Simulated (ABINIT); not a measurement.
The system is Li3Ti2.

```xyz
5
Lattice="3.7293 0.0000 0.0000 -1.8647 3.2297 0.0000 0.0000 0.0000 5.9493" Properties=species:S:1:pos:R:3 pbc="T T T"
Li    0.0000    2.1531    3.4522
Li    1.8647    1.0766    2.4971
Li    0.0000    0.0000    0.0000
Ti    0.0000    2.1531    0.9806
Ti    1.8647    1.0766    4.9686
```

The cell was built by a generator and needn't be a form met in nature.

```yaml
Program: ABINIT 10.8.3 (patched build)
Task: relaxation of cell and atoms
Functional: PBE
Potentials_or_basis: JTH PAW PBE v2.0
Cutoff: 408 eV
k_mesh: 8 × 8 × 5
Occupations: fermi-dirac, width 0.05 eV
Spin: no spin polarisation
```

At the start: pressure 14.6 GPa; volume 14.33 Å³/atom.

**Question.** How do energy, volume and symmetry change on relaxing?

**Answer.** Over 9 steps the energy falls by 337.8 meV/atom and the volume is 21.39 Å³/atom (+49.3 %); space group P-3m1 (No. 164, to 0.05 Å).

Step by step:
```csv
step,energy change (eV),largest force (eV/Å),pressure (GPa),volume (Å³)
1,0.0000,1.2571,14.59,71.66
2,-0.3220,1.1960,11.51,74.90
3,-1.4793,0.4654,3.24,92.36
4,-1.5987,0.6502,-1.00,103.08
5,-1.6694,0.1854,-0.04,103.25
6,-1.6868,0.0457,0.20,105.22
7,-1.6889,0.0293,0.10,106.57
8,-1.6891,0.0056,0.03,106.89
9,-1.6891,0.0014,0.01,106.96
```

Final structure:
```cif
data_structure
_symmetry_space_group_name_H-M 'P 1'
_symmetry_Int_Tables_number 1
_cell_length_a 4.2621
_cell_length_b 4.2621
_cell_length_c 6.7991
_cell_angle_alpha 90.000
_cell_angle_beta 90.000
_cell_angle_gamma 120.000
_cell_volume 106.96
loop_
_atom_site_label
_atom_site_type_symbol
_atom_site_fract_x
_atom_site_fract_y
_atom_site_fract_z
_atom_site_occupancy
Li1 Li 0.33333 0.66667 0.65253 1
Li2 Li 0.66667 0.33333 0.34747 1
Li3 Li 0.00000 0.00000 0.00000 1
Ti1 Ti 0.33333 0.66667 0.10832 1
Ti2 Ti 0.66667 0.33333 0.89168 1
```

Caveat: the volume moved by over 15 %.

Run time: the PBE cell relaxation behind this (5 atoms in its input) needed 11 min (wall time) on one thread of Arm Neoverse V1. The command was `abinit run.abi > log 2>&1`. The host was shared, so the time is rough.
